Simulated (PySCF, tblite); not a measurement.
# C₃HLi: diradical character, part 3 of 4

tblite 0.8.0 and PySCF 2.14.0. Atoms count from 0. Earlier steps stand in the parts before.

## Step 14: Diradical character: CASSCF and SC-NEVPT2/def2-TZVP (2,2), geometry of multiplicity 1

What the job is given:

```
{"job": {"kind": "cas", "basis": "def2-TZVP", "active": "magnetic"}, "charge": 0, "high_spin_multiplicity": 3}
C      1.110509     0.044501    -0.230351
C     -0.170103    -0.005496     0.058518
C     -1.405345    -0.053943     0.335812
Li     2.932375     0.114467    -0.644630
H     -2.450094    -0.093826     0.575082
```

Level: CASSCF and SC-NEVPT2/def2-TZVP spin states, gas phase.

What it wrote:

```text
start orbitals: natural orbitals of the high-spin HF determinant (converged)
active space: 2 electrons in 2 orbitals, 10 closed; orbitals optimised for multiplicities 3 1
macro   0  E = -121.4982207803  dE =  0.000e+00  |g| = 1.100e-01
macro   1  E = -121.5011557558  dE = -2.935e-03  |g| = 5.396e-02
macro   2  E = -121.5020836007  dE = -9.278e-04  |g| = 3.098e-02
macro   3  E = -121.5025303896  dE = -4.468e-04  |g| = 3.284e-02
macro   4  E = -121.5030277568  dE = -4.974e-04  |g| = 2.390e-02
macro   5  E = -121.5032632722  dE = -2.355e-04  |g| = 1.452e-02
macro   6  E = -121.5033206339  dE = -5.736e-05  |g| = 4.957e-03
macro   7  E = -121.5033254604  dE = -4.826e-06  |g| = 1.395e-03
macro   8  E = -121.5033258297  dE = -3.693e-07  |g| = 6.672e-04
macro   9  E = -121.5033258713  dE = -4.164e-08  |g| = 1.814e-04
CASSCF converged, mean energy = -121.5033258713
2S+1 = 3  root 0  E(CAS) = -121.51728997  E(NEVPT2) = -121.99873809  occupations 1.000 1.000
2S+1 = 1  root 0  E(CAS) = -121.48936177  E(NEVPT2) = -121.97238015  occupations 1.000 1.000
2S+1 = 1  root 1  E(CAS) = -121.48809968  E(NEVPT2) = -121.97215145  occupations 1.000 1.000
2S+1 = 1  root 2  E(CAS) = -121.46017148  E(NEVPT2) = -121.94704381  occupations 1.000 1.000
D(spin-spin) = 0.3396 cm-1, E/D = 0.000
D(spin-orbit) = 0.0494 cm-1, D(total) = 0.3890 cm-1, E/D = 0.000
```

Run time: 3.9 s. Hardware: 1 thread of Arm Neoverse N1, shared host; peak memory 0.4 GiB.

In short:

| quantity | value |
| --- | --- |
| J (CASSCF) | 3065 cm⁻¹ |
| J (NEVPT2) | 2892 cm⁻¹ |
| low less high spin (NEVPT2) | 16.5 kcal/mol |
| diradical index y0 | 1.00 |
| zero-field D | 0.389 cm⁻¹ |

## Step 15: Diradical character: CASSCF and SC-NEVPT2/def2-TZVP (6,6), geometry of multiplicity 1

What the job is given:

```
{"job": {"kind": "cas", "basis": "def2-TZVP", "active": "natural", "max": 8}, "charge": 0, "high_spin_multiplicity": 3}
C      1.110509     0.044501    -0.230351
C     -0.170103    -0.005496     0.058518
C     -1.405345    -0.053943     0.335812
Li     2.932375     0.114467    -0.644630
H     -2.450094    -0.093826     0.575082
```

With the program's defaults for keys left out, this is: CASSCF and SC-NEVPT2/def2-TZVP spin states, gas phase.

What it wrote:

```text
start orbitals: natural orbitals of the high-spin HF determinant (converged)
active space: 6 electrons in 6 orbitals, 8 closed; orbitals optimised for multiplicities 3 1
macro   0  E = -121.5848045760  dE =  0.000e+00  |g| = 6.905e-02
macro   1  E = -121.5862251385  dE = -1.421e-03  |g| = 1.859e-02
macro   2  E = -121.5864080642  dE = -1.829e-04  |g| = 6.509e-03
macro   3  E = -121.5864244258  dE = -1.636e-05  |g| = 2.672e-03
macro   4  E = -121.5864276822  dE = -3.256e-06  |g| = 6.924e-04
macro   5  E = -121.5864278338  dE = -1.517e-07  |g| = 2.501e-04
macro   6  E = -121.5864278522  dE = -1.836e-08  |g| = 7.018e-05
CASSCF converged, mean energy = -121.5864278522
2S+1 = 3  root 0  E(CAS) = -121.60306085  E(NEVPT2) = -121.98829129  occupations 1.930 1.930 1.003 1.003 0.067 0.067
2S+1 = 3  root 1  E(CAS) = -121.44066882  E(NEVPT2) = -121.83231919  occupations 1.585 1.585 1.209 1.209 0.206 0.206
2S+1 = 1  root 0  E(CAS) = -121.56979485  E(NEVPT2) = -121.96086720  occupations 1.935 1.935 1.009 1.009 0.057 0.057
2S+1 = 1  root 1  E(CAS) = -121.56841133  E(NEVPT2) = -121.96075060  occupations 1.935 1.935 1.009 1.009 0.056 0.056
2S+1 = 1  root 2  E(CAS) = -121.53834138  E(NEVPT2) = -121.93622349  occupations 1.936 1.936 1.016 1.016 0.048 0.048
D(spin-spin) = 0.5695 cm-1, E/D = 0.000
D(spin-orbit) = 0.0572 cm-1, D(total) = 0.6268 cm-1, E/D = 0.000
```

Wall time 3.4 s (1 thread of Arm Neoverse N1, shared host); peak memory 0.4 GiB.

In short:

| quantity | value |
| --- | --- |
| J (CASSCF) | 3651 cm⁻¹ |
| J (NEVPT2) | 3009 cm⁻¹ |
| low less high spin (NEVPT2) | 17.2 kcal/mol |
| diradical index y0 | 1.01 |
| zero-field D | 0.627 cm⁻¹ |

## Step 16: Diradical character: CASSCF and SC-NEVPT2/def2-TZVP (4,4), geometry of multiplicity 1

What the job is given:

```
{"job": {"kind": "cas", "basis": "def2-TZVP", "active": "natural", "max": 4, "thr": 0.006, "orbitals": "average"}, "charge": 0, "high_spin_multiplicity": 3}
C      1.110509     0.044501    -0.230351
C     -0.170103    -0.005496     0.058518
C     -1.405345    -0.053943     0.335812
Li     2.932375     0.114467    -0.644630
H     -2.450094    -0.093826     0.575082
```

Method: CASSCF and SC-NEVPT2/def2-TZVP spin states, gas phase.

What it wrote:

```text
start orbitals: natural orbitals of the high-spin HF determinant (converged)
active space: 4 electrons in 4 orbitals, 9 closed; orbitals optimised for multiplicities 3 1
macro   0  E = -121.5306886661  dE =  0.000e+00  |g| = 9.308e-02
macro   1  E = -121.5329134321  dE = -2.225e-03  |g| = 3.812e-02
macro   2  E = -121.5336111110  dE = -6.977e-04  |g| = 2.123e-02
macro   3  E = -121.5339357160  dE = -3.246e-04  |g| = 2.121e-02
macro   4  E = -121.5344560501  dE = -5.203e-04  |g| = 2.454e-02
macro   5  E = -121.5346895639  dE = -2.335e-04  |g| = 1.795e-02
macro   6  E = -121.5348459476  dE = -1.564e-04  |g| = 6.132e-03
macro   7  E = -121.5348549901  dE = -9.043e-06  |g| = 2.314e-03
macro   8  E = -121.5348570691  dE = -2.079e-06  |g| = 6.659e-04
macro   9  E = -121.5348572297  dE = -1.606e-07  |g| = 3.672e-04
macro  10  E = -121.5348572874  dE = -5.774e-08  |g| = 9.169e-05
CASSCF converged, mean energy = -121.5348572874
2S+1 = 3  root 0  E(CAS) = -121.54962897  E(NEVPT2) = -121.99102381  occupations 1.930 1.000 1.000 0.070
2S+1 = 3  root 1  E(CAS) = -121.38771645  E(NEVPT2) = -121.83149285  occupations 1.504 1.189 1.000 0.307
2S+1 = 1  root 0  E(CAS) = -121.52008560  E(NEVPT2) = -121.96509264  occupations 1.935 1.000 1.000 0.065
2S+1 = 1  root 1  E(CAS) = -121.50894812  E(NEVPT2) = -121.96453260  occupations 1.936 1.466 0.566 0.032
2S+1 = 1  root 2  E(CAS) = -121.47940489  E(NEVPT2) = -121.94645764  occupations 1.958 1.467 0.536 0.039
D(spin-spin) = 0.4277 cm-1, E/D = 0.017
D(spin-orbit) = 0.0583 cm-1, D(total) = 0.4860 cm-1, E/D = 0.015
```

It took 2.7 s on 1 thread of Arm Neoverse N1, shared host; peak memory 0.4 GiB.

In short:

| quantity | value |
| --- | --- |
| J (CASSCF) | 3242 cm⁻¹ |
| J (NEVPT2) | 2846 cm⁻¹ |
| low less high spin (NEVPT2) | 16.3 kcal/mol |
| diradical index y0 | 1.00 |
| zero-field D | 0.486 cm⁻¹ |

## Step 17: Diradical character: HF/def2-TZVP, geometry of multiplicity 1

What the job is given:

```
{"job": {"kind": "bs", "xc": "HF", "basis": "def2-TZVP", "rks": true, "grid": 1}, "charge": 0, "high_spin_multiplicity": 3}
C      1.110509     0.044501    -0.230351
C     -0.170103    -0.005496     0.058518
C     -1.405345    -0.053943     0.335812
Li     2.932375     0.114467    -0.644630
H     -2.450094    -0.093826     0.575082
```

Level: HF/def2-TZVP high-spin, broken-symmetry and restricted single points, gas phase.

What it wrote:

```text
high-spin state, multiplicity 3
final grid: 49848 points
cycle   1  E = -121.4721078868  dE =  3.665e-01  |g| = 2.517e-01  |ddm| = 1.637e+00
cycle   2  E = -121.5246119662  dE = -5.250e-02  |g| = 1.562e-01  |ddm| = 5.328e-01
cycle   3  E = -121.5426237424  dE = -1.801e-02  |g| = 7.908e-02  |ddm| = 2.360e-01
cycle   4  E = -121.5529092445  dE = -1.029e-02  |g| = 3.839e-02  |ddm| = 2.540e-01
cycle   5  E = -121.5574619706  dE = -4.553e-03  |g| = 1.506e-02  |ddm| = 1.871e-01
cycle   6  E = -121.5581931633  dE = -7.312e-04  |g| = 4.718e-03  |ddm| = 6.406e-02
cycle   7  E = -121.5582619553  dE = -6.879e-05  |g| = 2.339e-03  |ddm| = 2.214e-02
cycle   8  E = -121.5582812522  dE = -1.930e-05  |g| = 1.095e-03  |ddm| = 1.346e-02
cycle   9  E = -121.5582853007  dE = -4.048e-06  |g| = 4.733e-04  |ddm| = 5.290e-03
cycle  10  E = -121.5582859082  dE = -6.075e-07  |g| = 1.723e-04  |ddm| = 1.535e-03
cycle  11  E = -121.5582859812  dE = -7.303e-08  |g| = 7.215e-05  |ddm| = 6.561e-04
cycle  12  E = -121.5582859935  dE = -1.229e-08  |g| = 2.479e-05  |ddm| = 4.207e-04
cycle  13  E = -121.5582859949  dE = -1.404e-09  |g| = 1.039e-05  |ddm| = 1.559e-04
converged SCF energy = -121.5582859949

broken-symmetry state, M_S = 0, start: spins of the second site flipped
final grid: 23096 points
cycle   1  E = -121.5194930331  dE = -2.127e-02  |g| = 6.132e-02  |ddm| = 1.278e-01
cycle   2  E = -121.5253162062  dE = -5.823e-03  |g| = 3.584e-02  |ddm| = 6.952e-02
cycle   3  E = -121.5282722214  dE = -2.956e-03  |g| = 1.752e-02  |ddm| = 6.554e-02
cycle   4  E = -121.5288970411  dE = -6.248e-04  |g| = 7.962e-03  |ddm| = 3.194e-02
cycle   5  E = -121.5290057956  dE = -1.088e-04  |g| = 2.639e-03  |ddm| = 1.399e-02
cycle   6  E = -121.5290236210  dE = -1.783e-05  |g| = 1.274e-03  |ddm| = 5.362e-03
cycle   7  E = -121.5290304568  dE = -6.836e-06  |g| = 5.878e-04  |ddm| = 4.183e-03
cycle   8  E = -121.5290319451  dE = -1.488e-06  |g| = 2.520e-04  |ddm| = 2.289e-03
cycle   9  E = -121.5290321576  dE = -2.126e-07  |g| = 4.991e-05  |ddm| = 1.145e-03
cycle  10  E = -121.5290321609  dE = -3.266e-09  |g| = 1.369e-05  |ddm| = 1.654e-04
converged SCF energy = -121.5290321609

<S^2> high spin = 2.3290, broken symmetry = 1.1622
E(HS) - E(BS) = -6420.47 cm-1
J_noodleman = 6420.47 cm-1
J_unprojected = 3210.24 cm-1
J_yamaguchi = 5502.79 cm-1

restricted closed-shell singlet
final grid: 23096 points
cycle   1  E = -121.4840056191  dE = -1.316e-02  |g| = 5.391e-02  |ddm| = 1.889e-01
cycle   2  E = -121.4862244520  dE = -2.219e-03  |g| = 2.448e-02  |ddm| = 8.731e-02
cycle   3  E = -121.4867824151  dE = -5.580e-04  |g| = 1.436e-02  |ddm| = 5.130e-02
cycle   4  E = -121.4869270582  dE = -1.446e-04  |g| = 4.661e-03  |ddm| = 2.945e-02
cycle   5  E = -121.4869400598  dE = -1.300e-05  |g| = 1.187e-03  |ddm| = 9.161e-03
cycle   6  E = -121.4869412089  dE = -1.149e-06  |g| = 3.003e-04  |ddm| = 2.941e-03
cycle   7  E = -121.4869412757  dE = -6.683e-08  |g| = 1.479e-04  |ddm| = 5.717e-04
cycle   8  E = -121.4869413003  dE = -2.460e-08  |g| = 6.394e-05  |ddm| = 4.054e-04
cycle   9  E = -121.4869413085  dE = -8.154e-09  |g| = 2.217e-05  |ddm| = 2.795e-04
converged SCF energy = -121.4869413085
```

Run time: 2.1 s. Hardware: 1 thread of Arm Neoverse N1, shared host; peak memory 0.4 GiB.

The high-spin determinant is itself spin-contaminated (⟨S²⟩ 2.33 against 2.00), which the projection doesn't allow for.

From this job:

| quantity | value |
| --- | --- |
| J (Yamaguchi) | 5503 cm⁻¹ |
| low less high spin, projected | 36.6 kcal/mol |
| closed shell less high spin (no spin gap: the broken-symmetry state lies far lower) | 44.8 kcal/mol |

## Step 18: Diradical character: BP86/def2-TZVP, geometry of multiplicity 1

What the job is given:

```
{"job": {"kind": "bs", "xc": "BP86", "basis": "def2-TZVP", "rks": true, "grid": 1}, "charge": 0, "high_spin_multiplicity": 3}
C      1.110509     0.044501    -0.230351
C     -0.170103    -0.005496     0.058518
C     -1.405345    -0.053943     0.335812
Li     2.932375     0.114467    -0.644630
H     -2.450094    -0.093826     0.575082
```

With the program's defaults for keys left out, this is: BP86/def2-TZVP high-spin, broken-symmetry and restricted single points, gas phase.

What it wrote:

```text
high-spin state, multiplicity 3
final grid: 23096 points
cycle   1  E = -122.3091131509  dE = -3.764e-02  |g| = 5.779e-02  |ddm| = 8.016e-01
cycle   2  E = -122.3089730215  dE =  1.401e-04  |g| = 7.899e-02  |ddm| = 1.854e-01
cycle   3  E = -122.3117194756  dE = -2.746e-03  |g| = 4.553e-02  |ddm| = 1.055e-01
cycle   4  E = -122.3127966557  dE = -1.077e-03  |g| = 2.156e-02  |ddm| = 4.816e-02
cycle   5  E = -122.3130839620  dE = -2.873e-04  |g| = 1.182e-02  |ddm| = 2.991e-02
cycle   6  E = -122.3131561646  dE = -7.220e-05  |g| = 1.566e-03  |ddm| = 1.078e-02
cycle   7  E = -122.3131580217  dE = -1.857e-06  |g| = 2.764e-04  |ddm| = 3.732e-03
cycle   8  E = -122.3131580808  dE = -5.916e-08  |g| = 7.367e-05  |ddm| = 8.913e-04
cycle   9  E = -122.3131580861  dE = -5.247e-09  |g| = 1.797e-05  |ddm| = 3.218e-04
converged SCF energy = -122.3131580861

broken-symmetry state, M_S = 0, start: spins of the second site flipped
final grid: 23096 points
cycle   1  E = -122.3035980497  dE = -2.881e-03  |g| = 1.368e-02  |ddm| = 7.997e-02
cycle   2  E = -122.3035207105  dE =  7.734e-05  |g| = 2.049e-02  |ddm| = 3.415e-02
cycle   3  E = -122.3036727906  dE = -1.521e-04  |g| = 1.263e-02  |ddm| = 2.152e-02
cycle   4  E = -122.3037354472  dE = -6.266e-05  |g| = 7.767e-03  |ddm| = 1.516e-02
cycle   5  E = -122.3037719334  dE = -3.649e-05  |g| = 2.445e-03  |ddm| = 6.714e-03
cycle   6  E = -122.3037749035  dE = -2.970e-06  |g| = 2.439e-04  |ddm| = 1.953e-03
cycle   7  E = -122.3037749402  dE = -3.662e-08  |g| = 9.410e-05  |ddm| = 4.846e-04
cycle   8  E = -122.3037749480  dE = -7.866e-09  |g| = 1.399e-05  |ddm| = 2.006e-04
converged SCF energy = -122.3037749480

<S^2> high spin = 2.0263, broken symmetry = 1.0100
E(HS) - E(BS) = -2059.36 cm-1
J_noodleman = 2059.36 cm-1
J_unprojected = 1029.68 cm-1
J_yamaguchi = 2026.27 cm-1

restricted closed-shell singlet
final grid: 23096 points
cycle   1  E = -122.2746689303  dE =  1.456e-03  |g| = 1.148e-01  |ddm| = 1.310e+00
cycle   2  E = -122.2736181233  dE =  1.051e-03  |g| = 1.266e-01  |ddm| = 1.304e+00
cycle   3  E = -122.2762841950  dE = -2.666e-03  |g| = 8.107e-02  |ddm| = 9.917e-02
cycle   4  E = -122.2768704494  dE = -5.863e-04  |g| = 6.860e-02  |ddm| = 1.302e+00
cycle   5  E = -122.2772877694  dE = -4.173e-04  |g| = 5.698e-02  |ddm| = 1.302e+00
cycle   6  E = -122.2751257046  dE =  2.162e-03  |g| = 1.008e-01  |ddm| = 1.303e+00
cycle   7  E = -122.2753308940  dE = -2.052e-04  |g| = 9.877e-02  |ddm| = 1.332e-02
cycle   8  E = -122.2759700244  dE = -6.391e-04  |g| = 8.674e-02  |ddm| = 1.372e-02
cycle   9  E = -122.2772371834  dE = -1.267e-03  |g| = 5.688e-02  |ddm| = 5.676e-02
cycle  10  E = -122.2771251867  dE =  1.120e-04  |g| = 6.077e-02  |ddm| = 1.289e+00
cycle  11  E = -122.2751208750  dE =  2.004e-03  |g| = 1.031e-01  |ddm| = 1.965e-01
cycle  12  E = -122.2761527586  dE = -1.032e-03  |g| = 8.378e-02  |ddm| = 2.876e-02
cycle  13  E = -122.2757157181  dE =  4.370e-04  |g| = 9.164e-02  |ddm| = 1.302e+00
cycle  14  E = -122.2741133470  dE =  1.602e-03  |g| = 1.183e-01  |ddm| = 1.303e+00
cycle  15  E = -122.2747433131  dE = -6.300e-04  |g| = 1.092e-01  |ddm| = 1.148e-02
cycle  16  E = -122.2735865980  dE =  1.157e-03  |g| = 1.260e-01  |ddm| = 1.933e-02
cycle  17  E = -122.2765504224  dE = -2.964e-03  |g| = 7.486e-02  |ddm| = 1.302e+00
cycle  18  E = -122.2751164552  dE =  1.434e-03  |g| = 1.023e-01  |ddm| = 4.099e-02
cycle  19  E = -122.2763239793  dE = -1.208e-03  |g| = 7.930e-02  |ddm| = 1.394e-01
cycle  20  E = -122.2769067935  dE = -5.828e-04  |g| = 6.621e-02  |ddm| = 1.283e+00
cycle  21  E = -122.2766026523  dE =  3.041e-04  |g| = 7.335e-02  |ddm| = 1.162e-01
cycle  22  E = -122.2768804475  dE = -2.778e-04  |g| = 6.684e-02  |ddm| = 5.110e-02
cycle  23  E = -122.2770757051  dE = -1.953e-04  |g| = 6.178e-02  |ddm| = 1.296e+00
cycle  24  E = -122.2762534964  dE =  8.222e-04  |g| = 8.142e-02  |ddm| = 1.297e+00
cycle  25  E = -122.2747695271  dE =  1.484e-03  |g| = 1.081e-01  |ddm| = 3.151e-02
cycle  26  E = -122.2745320764  dE =  2.375e-04  |g| = 1.117e-01  |ddm| = 1.304e+00
cycle  27  E = -122.2744233710  dE =  1.087e-04  |g| = 1.134e-01  |ddm| = 3.529e-03
cycle  28  E = -122.2766015143  dE = -2.178e-03  |g| = 7.379e-02  |ddm| = 8.139e-02
cycle  29  E = -122.2761967180  dE =  4.048e-04  |g| = 8.271e-02  |ddm| = 1.294e+00
cycle  30  E = -122.2766806388  dE = -4.839e-04  |g| = 7.197e-02  |ddm| = 2.984e-02
cycle  31  E = -122.2758059039  dE =  8.747e-04  |g| = 9.025e-02  |ddm| = 4.847e-02
cycle  32  E = -122.2748021207  dE =  1.004e-03  |g| = 1.074e-01  |ddm| = 1.301e+00
cycle  33  E = -122.2765091656  dE = -1.707e-03  |g| = 7.660e-02  |ddm| = 5.557e-01
cycle  34  E = -122.2764411581  dE =  6.801e-05  |g| = 7.811e-02  |ddm| = 1.154e+00
cycle  35  E = -122.2769785054  dE = -5.373e-04  |g| = 6.496e-02  |ddm| = 5.833e-02
SCF not converged, last energy = -122.2769785054
restart with level shift 0.3
final grid: 23096 points
cycle   1  E = -122.2778027260  dE = -1.678e-03  |g| = 1.710e-02  |ddm| = 8.217e-02
cycle   2  E = -122.2780502721  dE = -2.475e-04  |g| = 9.574e-03  |ddm| = 4.809e-02
cycle   3  E = -122.2781452671  dE = -9.499e-05  |g| = 6.952e-03  |ddm| = 2.962e-02
cycle   4  E = -122.2781905166  dE = -4.525e-05  |g| = 3.891e-03  |ddm| = 2.201e-02
cycle   5  E = -122.2782097088  dE = -1.919e-05  |g| = 2.177e-03  |ddm| = 1.609e-02
cycle   6  E = -122.2782184143  dE = -8.706e-06  |g| = 1.600e-03  |ddm| = 1.040e-02
cycle   7  E = -122.2782226868  dE = -4.272e-06  |g| = 1.143e-03  |ddm| = 5.350e-03
cycle   8  E = -122.2782246921  dE = -2.005e-06  |g| = 7.648e-04  |ddm| = 3.754e-03
cycle   9  E = -122.2782255810  dE = -8.889e-07  |g| = 6.382e-04  |ddm| = 2.406e-03
cycle  10  E = -122.2782260365  dE = -4.555e-07  |g| = 5.073e-04  |ddm| = 1.465e-03
cycle  11  E = -122.2782262135  dE = -1.770e-07  |g| = 3.697e-04  |ddm| = 9.609e-04
cycle  12  E = -122.2782263308  dE = -1.173e-07  |g| = 2.748e-04  |ddm| = 6.504e-04
cycle  13  E = -122.2782263931  dE = -6.227e-08  |g| = 1.983e-04  |ddm| = 4.383e-04
cycle  14  E = -122.2782264243  dE = -3.127e-08  |g| = 1.489e-04  |ddm| = 2.939e-04
cycle  15  E = -122.2782264405  dE = -1.617e-08  |g| = 1.122e-04  |ddm| = 2.071e-04
cycle  16  E = -122.2782264491  dE = -8.636e-09  |g| = 8.148e-05  |ddm| = 1.454e-04
level shift removed, Fock matrix diagonalised once more
converged SCF energy = -122.2782264491
```

Wall time 22 s (1 thread of Arm Neoverse N1, shared host); peak memory 0.4 GiB.

Key values:

| quantity | value |
| --- | --- |
| J (Yamaguchi) | 2026 cm⁻¹ |
| low less high spin, projected | 11.7 kcal/mol |
| closed shell less high spin (no spin gap: the broken-symmetry state lies far lower) | 21.9 kcal/mol |

## Step 19: Diradical character: LC-wPBE/def2-TZVP, geometry of multiplicity 1

What the job is given:

```
{"job": {"kind": "bs", "xc": "LC-wPBE", "basis": "def2-TZVP", "rks": true, "grid": 1}, "charge": 0, "high_spin_multiplicity": 3}
C      1.110509     0.044501    -0.230351
C     -0.170103    -0.005496     0.058518
C     -1.405345    -0.053943     0.335812
Li     2.932375     0.114467    -0.644630
H     -2.450094    -0.093826     0.575082
```

Level: LC-wPBE/def2-TZVP high-spin, broken-symmetry and restricted single points, gas phase.

What it wrote:

```text
high-spin state, multiplicity 3
final grid: 23096 points
cycle   1  E = -122.2003219693  dE = -1.905e-02  |g| = 4.441e-02  |ddm| = 7.558e-01
cycle   2  E = -122.2027435900  dE = -2.422e-03  |g| = 2.383e-02  |ddm| = 1.246e-01
cycle   3  E = -122.2034881351  dE = -7.445e-04  |g| = 1.425e-02  |ddm| = 4.596e-02
cycle   4  E = -122.2039531482  dE = -4.650e-04  |g| = 6.378e-03  |ddm| = 5.015e-02
cycle   5  E = -122.2040197330  dE = -6.658e-05  |g| = 2.170e-03  |ddm| = 1.595e-02
cycle   6  E = -122.2040325899  dE = -1.286e-05  |g| = 7.542e-04  |ddm| = 7.210e-03
cycle   7  E = -122.2040350280  dE = -2.438e-06  |g| = 5.008e-04  |ddm| = 3.857e-03
cycle   8  E = -122.2040356139  dE = -5.859e-07  |g| = 2.605e-04  |ddm| = 1.593e-03
cycle   9  E = -122.2040359131  dE = -2.992e-07  |g| = 5.930e-05  |ddm| = 1.673e-03
cycle  10  E = -122.2040359262  dE = -1.303e-08  |g| = 1.183e-05  |ddm| = 3.289e-04
cycle  11  E = -122.2040359265  dE = -3.012e-10  |g| = 3.643e-06  |ddm| = 1.125e-04
converged SCF energy = -122.2040359265

broken-symmetry state, M_S = 0, start: spins of the second site flipped
final grid: 23096 points
cycle   1  E = -122.1864551367  dE = -8.777e-03  |g| = 3.525e-02  |ddm| = 8.614e-02
cycle   2  E = -122.1885647491  dE = -2.110e-03  |g| = 1.896e-02  |ddm| = 4.396e-02
cycle   3  E = -122.1893093171  dE = -7.446e-04  |g| = 1.343e-02  |ddm| = 3.671e-02
cycle   4  E = -122.1894779172  dE = -1.686e-04  |g| = 3.484e-03  |ddm| = 1.470e-02
cycle   5  E = -122.1894934723  dE = -1.556e-05  |g| = 1.154e-03  |ddm| = 4.968e-03
cycle   6  E = -122.1894958574  dE = -2.385e-06  |g| = 4.613e-04  |ddm| = 2.054e-03
cycle   7  E = -122.1894963723  dE = -5.149e-07  |g| = 3.118e-04  |ddm| = 8.803e-04
cycle   8  E = -122.1894967566  dE = -3.843e-07  |g| = 9.474e-05  |ddm| = 1.282e-03
cycle   9  E = -122.1894967855  dE = -2.892e-08  |g| = 1.250e-05  |ddm| = 5.368e-04
cycle  10  E = -122.1894967859  dE = -4.058e-10  |g| = 2.863e-06  |ddm| = 5.224e-05
converged SCF energy = -122.1894967859

<S^2> high spin = 2.1148, broken symmetry = 1.0637
E(HS) - E(BS) = -3190.97 cm-1
J_noodleman = 3190.97 cm-1
J_unprojected = 1595.49 cm-1
J_yamaguchi = 3035.70 cm-1

restricted closed-shell singlet
final grid: 23096 points
cycle   1  E = -122.1557316048  dE = -4.659e-03  |g| = 2.760e-02  |ddm| = 1.256e-01
cycle   2  E = -122.1563184543  dE = -5.868e-04  |g| = 1.417e-02  |ddm| = 6.362e-02
cycle   3  E = -122.1564182922  dE = -9.984e-05  |g| = 1.080e-02  |ddm| = 3.149e-02
cycle   4  E = -122.1564710791  dE = -5.279e-05  |g| = 3.328e-03  |ddm| = 2.195e-02
cycle   5  E = -122.1564758083  dE = -4.729e-06  |g| = 3.463e-04  |ddm| = 8.953e-03
cycle   6  E = -122.1564759433  dE = -1.350e-07  |g| = 8.273e-05  |ddm| = 2.656e-03
cycle   7  E = -122.1564759517  dE = -8.433e-09  |g| = 3.021e-05  |ddm| = 4.650e-04
converged SCF energy = -122.1564759517
```

Run time: 14 s. Hardware: 1 thread of Arm Neoverse N1, shared host; peak memory 0.4 GiB.

From this job:

| quantity | value |
| --- | --- |
| J (Yamaguchi) | 3036 cm⁻¹ |
| low less high spin, projected | 18.4 kcal/mol |
| closed shell less high spin (no spin gap: the broken-symmetry state lies far lower) | 29.8 kcal/mol |

(Part 3 of 4 ends here.)
